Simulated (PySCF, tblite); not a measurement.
# C5H9GaO: geometry, infrared bands and NMR shifts

Wanted: the infrared bands and NMR shifts of C5H9GaO (`C#CC[C@@H](C)[O][GaH2]`), by calculation.

Computed with tblite 0.8.0 and PySCF 2.14.0, with density-fitted response routines of our own, on a single molecule in the gas phase. Atoms count from 0, in the outputs and in this text.

## 1. The starting structure

16 atoms, charge 0, multiplicity 1; geometry from: force field or distance geometry start.

Bonds of the start (Å): C0–C1 1.18, C1–C2 1.47, C2–C3 1.51, C3–C4 1.50, C3–O5 1.37, O5–Ga6 1.92, C0–H7 1.07, C2–H8 1.09, C2–H9 1.11, C3–H10 1.13, C4–H11 1.12, C4–H12 1.11, C4–H13 1.11, Ga6–H14 1.59, Ga6–H15 1.55.

## 2. Optimising the geometry with GFN2-xTB

The job: settings as JSON, then the geometry in Å.

```
{"job": {"kind": "relax", "xc": "GFN2-xTB", "basis": "xTB"}, "charge": 0, "multiplicity": 1}
C     -2.660800     1.277400    -0.408300
C     -1.726700     0.911900     0.214500
C     -0.562900     0.474600     1.001000
C      0.343300    -0.345100     0.106600
C     -0.414500    -1.545700    -0.368700
O      0.827300     0.479900    -0.878200
Ga     2.676300     0.562800    -0.358600
H     -3.510100     1.602500    -0.969300
H     -0.845000    -0.113100     1.880400
H     -0.041400     1.390600     1.360900
H      1.198800    -0.624600     0.782300
H     -1.456300    -1.211900    -0.612000
H      0.022600    -1.933400    -1.307500
H     -0.424100    -2.305600     0.437100
H      3.268200     1.686900     0.591400
H      3.297800    -0.298200    -1.483200
```

Run with:

```console
OMP_NUM_THREADS=1 python probes_run.py task.json out
```

One launch serves the whole session: the jobs run in the order shown.

The log of the run:

```text
step      E/eV     max force
  0    -556.90233    2.527
  1    -556.90067    6.350
  2    -557.14618    1.143
  3    -557.21235    0.906
  4    -557.29351    1.166
  5    -557.34208    0.917
  6    -557.41348    0.720
  7    -557.44831    0.573
  8    -557.47490    0.404
  9    -557.49225    0.340
 10    -557.50447    0.282
 11    -557.51439    0.222
 12    -557.52273    0.241
 13    -557.53075    0.304
 14    -557.54048    0.330
 15    -557.55156    0.281
 16    -557.56233    0.222
 17    -557.57170    0.242
 18    -557.57980    0.290
 19    -557.58715    0.273
 20    -557.59445    0.214
 21    -557.60258    0.282
 22    -557.61333    0.391
 23    -557.62899    0.441
 24    -557.65082    0.470
 25    -557.67496    0.485
 26    -557.70119    0.509
 27    -557.74404    0.459
 28    -557.78130    0.472
 29    -557.79325    0.562
 30    -557.81695    0.409
 31    -557.83025    0.276
 32    -557.84959    0.157
 33    -557.85464    0.224
 34    -557.85940    0.191
 35    -557.86653    0.210
 36    -557.87788    0.230
 37    -557.88910    0.274
 38    -557.89738    0.203
 39    -557.90384    0.199
 40    -557.91057    0.188
 41    -557.91831    0.287
 42    -557.92656    0.336
 43    -557.93478    0.267
 44    -557.94241    0.182
 45    -557.94867    0.182
 46    -557.95297    0.163
 47    -557.95805    0.200
 48    -557.96429    0.192
 49    -557.97025    0.175
 50    -557.97490    0.137
 51    -557.97848    0.131
 52    -557.98102    0.168
 53    -557.98372    0.167
 54    -557.98754    0.188
 55    -557.99270    0.165
 56    -557.99751    0.147
 57    -558.00015    0.150
 58    -558.00189    0.140
 59    -558.00370    0.117
 60    -558.00485    0.109
 61    -558.00583    0.153
 62    -558.00711    0.094
 63    -558.00792    0.069
 64    -558.00889    0.074
 65    -558.01014    0.103
 66    -558.01155    0.090
 67    -558.01275    0.097
 68    -558.01380    0.099
 69    -558.01497    0.108
 70    -558.01632    0.124
 71    -558.01763    0.087
 72    -558.01882    0.091
 73    -558.02007    0.116
 74    -558.02158    0.173
 75    -558.02318    0.167
 76    -558.02441    0.115
 77    -558.02526    0.067
 78    -558.02607    0.073
 79    -558.02700    0.105
 80    -558.02785    0.090
 81    -558.02858    0.081
 82    -558.02933    0.081
 83    -558.03054    0.101
 84    -558.03244    0.194
 85    -558.03463    0.214
 86    -558.03650    0.164
 87    -558.03791    0.112
 88    -558.03932    0.098
 89    -558.04145    0.194
 90    -558.04435    0.132
 91    -558.04724    0.297
 92    -558.04485    0.500
 93    -558.05051    0.104
 94    -558.05164    0.101
 95    -558.05539    0.125
 96    -558.05684    0.115
 97    -558.06122    0.160
 98    -558.06450    0.163
 99    -558.07015    0.175
100    -558.07446    0.246
101    -558.07927    0.266
102    -558.08534    0.244
103    -558.09391    0.371
104    -558.10748    0.809
105    -558.11384    0.981
106    -558.13062    0.373
107    -558.15835    0.393
108    -558.17468    1.212
109    -558.19336    0.618
110    -558.20236    1.022
111    -558.22131    0.391
112    -558.23541    0.551
113    -558.25265    0.770
114    -558.27390    0.705
115    -558.27003    0.370
116    -558.29025    0.239
117    -558.29368    0.576
118    -558.29742    0.433
119    -558.30068    0.200
120    -558.30309    0.217
121    -558.30635    0.196
122    -558.31076    0.182
123    -558.31377    0.199
124    -558.31613    0.120
125    -558.31811    0.085
126    -558.31919    0.093
127    -558.31979    0.145
128    -558.32029    0.050
129    -558.32074    0.047
130    -558.32128    0.056
131    -558.32167    0.077
132    -558.32196    0.048
133    -558.32211    0.025
134    -558.32220    0.018
135    -558.32227    0.015
136    -558.32231    0.014
137    -558.32233    0.014
138    -558.32235    0.013
139    -558.32238    0.012
140    -558.32241    0.018
141    -558.32246    0.019
142    -558.32252    0.016
143    -558.32257    0.016
144    -558.32261    0.018
145    -558.32266    0.027
146    -558.32272    0.034
147    -558.32280    0.038
148    -558.32289    0.034
149    -558.32295    0.023
150    -558.32298    0.015
151    -558.32300    0.010
152    -558.32301    0.010
153    -558.32303    0.012
154    -558.32304    0.009
```

Relaxation path: (not every step is listed) (the energy doesn't fall at every step)

```
step  energy from step 0 (eV)  largest force (eV/Å)
   0                   0.0000                2.5272
   1                   0.0017                6.3503
   2                  -0.2438                1.1426
   3                  -0.3100                0.9064
   4                  -0.3912                1.1658
   5                  -0.4398                0.9174
   6                  -0.5112                0.7205
   7                  -0.5460                0.5726
   8                  -0.5726                0.4039
  22                  -0.7110                0.3915
  36                  -0.9755                0.2304
  50                  -1.0726                0.1374
  64                  -1.1066                0.0738
  78                  -1.1237                0.0735
  92                  -1.1425                0.4997
 106                  -1.2283                0.3729
 120                  -1.4008                0.2165
 134                  -1.4199                0.0180
 148                  -1.4206                0.0342
 149                  -1.4206                0.0226
 150                  -1.4207                0.0149
 151                  -1.4207                0.0105
 152                  -1.4207                0.0105
 153                  -1.4207                0.0124
 154                  -1.4207                0.0090
```

Close pairs (by a distance rule), those that changed most:

```
   bond  before (Å)  after (Å)  change (Å)
 O5–Ga6       1.922      1.756      -0.167
Ga6–H14       1.586      1.536      -0.050
  C2–C3       1.514      1.559      +0.045
  C1–C2       1.471      1.440      -0.031
  C0–C1       1.181      1.212      +0.031
  C3–C4       1.497      1.527      +0.030
 C4–H11       1.121      1.091      -0.029
 C3–H10       1.125      1.101      -0.024
```

The next job starts from the end point, and lists it.

## 3. Vibrational analysis with GFN2-xTB

The job: settings as JSON, then the geometry in Å.

```
{"job": {"kind": "ir", "xc": "GFN2-xTB", "basis": "xTB"}, "charge": 0, "multiplicity": 1}
C     -1.016728     1.848593    -0.718659
C     -1.083120     1.100325     0.231958
C     -0.817623     0.145844     1.276807
C      0.358035    -0.770658     0.821068
C     -0.143270    -1.799664    -0.189349
O      1.393058    -0.003330     0.289879
Ga     1.405750     1.122103    -1.057770
H     -1.286278     2.554856    -1.459751
H     -1.700186    -0.460756     1.486136
H     -0.524357     0.685463     2.180615
H      0.741699    -1.288941     1.714028
H     -0.578180    -1.275080    -1.041983
H      0.698832    -2.391967    -0.540550
H     -0.884592    -2.459411     0.256150
H      2.267672     2.354502    -0.745139
H      1.161688     0.647066    -2.514852
```

The log of the run:

```text
mode    cm-1     km/mol
  1      71.6      1.37
  2      96.8      1.04
  3     123.6     24.20
  4     164.0      3.93
  5     226.2      0.17
  6     246.9     13.11
  7     296.8      0.19
  8     343.0      4.78
  9     380.9      8.70
 10     413.7     44.29
 11     451.9     31.31
 12     469.7     63.94
 13     486.0    240.96
 14     608.0     52.17
 15     646.3      9.46
 16     682.5     55.21
 17     715.2    280.74
 18     841.0      3.95
 19     895.0      3.28
 20     964.0     21.04
 21     986.3     14.65
 22    1058.3     29.75
 23    1086.5     18.41
 24    1119.2     54.62
 25    1176.5     45.28
 26    1232.7     28.46
 27    1302.1      8.57
 28    1305.3     18.27
 29    1389.3     11.28
 30    1418.8      5.24
 31    1467.3      1.69
 32    1481.6      3.48
 33    1682.9    496.73
 34    1769.5    312.23
 35    2180.8     85.57
 36    2842.7     75.72
 37    2963.5     12.55
 38    2978.9     15.61
 39    2984.9     29.47
 40    3025.8     36.65
 41    3034.4     18.90
 42    3272.1     25.32
```

Which atoms move in the most intense modes:

```
cm⁻¹  km/mol               atoms
 470    63.9   O5 32 %, H15 13 %
 486   241.0  H15 55 %, H14 32 %
 682    55.2             H7 72 %
 715   280.7  H14 47 %, H15 47 %
1683   496.7            H15 97 %
1770   312.2            H14 98 %
2181    85.6    C1 59 %, C0 32 %
2843    75.7            H10 93 %
```

## 4. Shielding tensors: PBE0/pcSseg-1

Same as in step 3 but for these lines:

```diff
@@ -1,2 +1,2 @@
-{"job": {"kind": "ir", "xc": "GFN2-xTB", "basis": "xTB"}, "charge": 0, "multiplicity": 1}
+{"job": {"kind": "nmr", "xc": "PBE0", "basis": "pcSseg-1"}, "charge": 0, "multiplicity": 1}
 C     -1.016728     1.848593    -0.718659
```

Level: GIAO PBE0/pcSseg-1 NMR shielding, non-relativistic, gas phase.

The log of the run:

```text
coarse grid: 60744 points
cycle   1  E = -2194.9777140607  dE =  3.328e-01  |g| = 1.213e+00  |ddm| = 3.718e+00
cycle   2  E = -2194.6127479666  dE =  3.650e-01  |g| = 1.848e+00  |ddm| = 2.405e+00
cycle   3  E = -2195.1318226202  dE = -5.191e-01  |g| = 3.442e-01  |ddm| = 1.965e+00
cycle   4  E = -2195.1530719402  dE = -2.125e-02  |g| = 8.546e-02  |ddm| = 3.337e-01
cycle   5  E = -2195.1538614555  dE = -7.895e-04  |g| = 2.221e-02  |ddm| = 7.170e-02
cycle   6  E = -2195.1539185852  dE = -5.713e-05  |g| = 1.325e-02  |ddm| = 2.501e-02
cycle   7  E = -2195.1539598087  dE = -4.122e-05  |g| = 3.475e-03  |ddm| = 1.137e-02
cycle   8  E = -2195.1539625738  dE = -2.765e-06  |g| = 6.546e-04  |ddm| = 3.345e-03
final grid: 128888 points
cycle   9  E = -2195.1539466523  dE =  4.663e-08  |g| = 1.041e-03  |ddm| = 2.487e-03
cycle  10  E = -2195.1539459183  dE =  7.339e-07  |g| = 2.000e-03  |ddm| = 2.277e-03
cycle  11  E = -2195.1539469109  dE = -9.926e-07  |g| = 2.668e-04  |ddm| = 1.513e-03
cycle  12  E = -2195.1539469284  dE = -1.748e-08  |g| = 2.503e-05  |ddm| = 2.273e-04
cycle  13  E = -2195.1539469285  dE = -1.055e-10  |g| = 1.152e-05  |ddm| = 2.725e-05
converged SCF energy = -2195.1539469285

GIAO shielding tensors (ppm)
atom      isotropic    diamagn.    paramagn.     s11        s22        s33       span
  0 C      109.594     263.049    -153.455     28.803     38.738    261.240    232.437
  1 C       76.019     263.430    -187.410    -38.656     -3.053    269.768    308.424
  2 C      154.256     252.882     -98.626    131.061    159.232    172.474     41.412
  3 C      105.415     242.145    -136.730     72.312     98.266    145.666     73.355
  4 C      160.834     250.720     -89.885    135.581    161.309    185.613     50.031
  5 O      243.476     403.844    -160.369    169.344    224.949    336.134    166.791
  6 Ga    1395.096    2640.405   -1245.309   1291.098   1372.698   1521.492    230.394
  7 H       29.528      33.112      -3.583     22.831     25.437     40.317     17.486
  8 H       29.577      29.398       0.179     25.226     27.272     36.234     11.008
  9 H       28.929      28.992      -0.063     23.753     26.738     36.295     12.541
 10 H       26.567      29.852      -3.284     23.113     24.788     31.801      8.688
 11 H       30.116      31.703      -1.587     26.239     30.861     33.249      7.011
 12 H       30.293      30.073       0.220     26.008     28.257     36.614     10.607
 13 H       30.846      30.198       0.648     26.264     28.206     38.068     11.804
 14 H       26.735      29.310      -2.575     20.335     20.933     38.938     18.604
 15 H       26.160      29.641      -3.481     20.237     21.107     37.136     16.899
```

Wall time 58 s (1 thread of Arm Neoverse N1, shared host); peak memory 0.98 GiB.

The references, computed at this level on geometries of the same kind, shield at (ppm): 1H TMS 31.72, 13C TMS 186.9, 17O H2O 336.1. Their shielding less the atom's gives the shift. The references are single molecules in the gas phase, so shifts against H2O, NH3, PH3, H3PO4 or CFCl3 are not on the usual liquid scales and can be off by tens of ppm. Atoms listed in one row are averaged.

```
        atoms                           environment  σ (ppm)  δ (ppm)
           C1                         alkyne carbon     76.0    110.9
           C3                    sp3 CH bonded to O    105.4     81.5
           C0                terminal alkyne carbon    109.6     77.3
           C2                   propargylic sp3 CH2    154.3     32.7
           C4                         methyl carbon    160.8     26.1
     H14, H15          hydrogen on a Ga bonded to O    26.45     5.27
          H10     hydrogen on an sp3 CH bonded to O    26.57     5.15
           H9     hydrogen on a propargylic sp3 CH2    28.93     2.79
           H7  hydrogen on a terminal alkyne carbon    29.53     2.19
           H8     hydrogen on a propargylic sp3 CH2    29.58     2.14
H11, H12, H13           hydrogen on a methyl carbon    30.42     1.30
           O5                oxygen bonded to C, Ga    243.5     92.6
          Ga6                   Ga bonded to O, 2 H     1395        –
```

Charges from the same density, by scheme (e):

```
atoms  Mulliken    IAO  Hirshfeld  ESP fit
   C0     -0.33  -0.27      -0.09    -0.63
   C1      0.08   0.06       0.02     0.32
   C2     -0.13  -0.30      -0.06    -0.54
   C3      0.04   0.13       0.05     0.60
   C4     -0.25  -0.43      -0.13    -0.52
   O5     -0.72  -0.62      -0.29    -0.65
  Ga6      0.64   0.61       0.38     0.82
```

Mayer bond orders: C0–C1 2.52, C1–C2 1.09, C2–C3 0.97, C3–C4 1.02, C3–O5 0.96, O5–Ga6 0.76.

## 5. Outcome

```
                                                              quantity                                   value
                             strongest single infrared mode (GFN2-xTB)                   1683 cm⁻¹, 497 km/mol
                                          zero-point energy (GFN2-xTB)                           72.7 kcal/mol
                                13C shifts against TMS (PBE0/pcSseg-1)       110.9, 81.5, 77.3, 32.7, 26.1 ppm
1H shifts against TMS (PBE0/pcSseg-1, means over atoms taken as alike)  5.27, 5.15, 2.79, 2.19, 2.14, 1.30 ppm
                                17O shifts against H2O (PBE0/pcSseg-1)                                92.6 ppm
                                      shieldings of Ga (PBE0/pcSseg-1)                          Ga6 1395.1 ppm
```

What this shows: Over 154 steps the energy fell by 1.421 eV; of the close pairs, O5–Ga6 changed most, 1.922 to 1.756 Å. No mode is imaginary among the 42: a minimum at this level. The strongest single mode, at 1683 cm⁻¹, moves mainly H15. Unscaled tight-binding wavenumbers are off by several per cent, some by more. Its intensities can rank the bands wrongly. At PBE0/pcSseg-1: The largest span, 308 ppm, is at C1, where the paramagnetic term is -187 ppm. Spin-orbit coupling is left out, which matters for shieldings and couplings at and beside the heavy atoms.
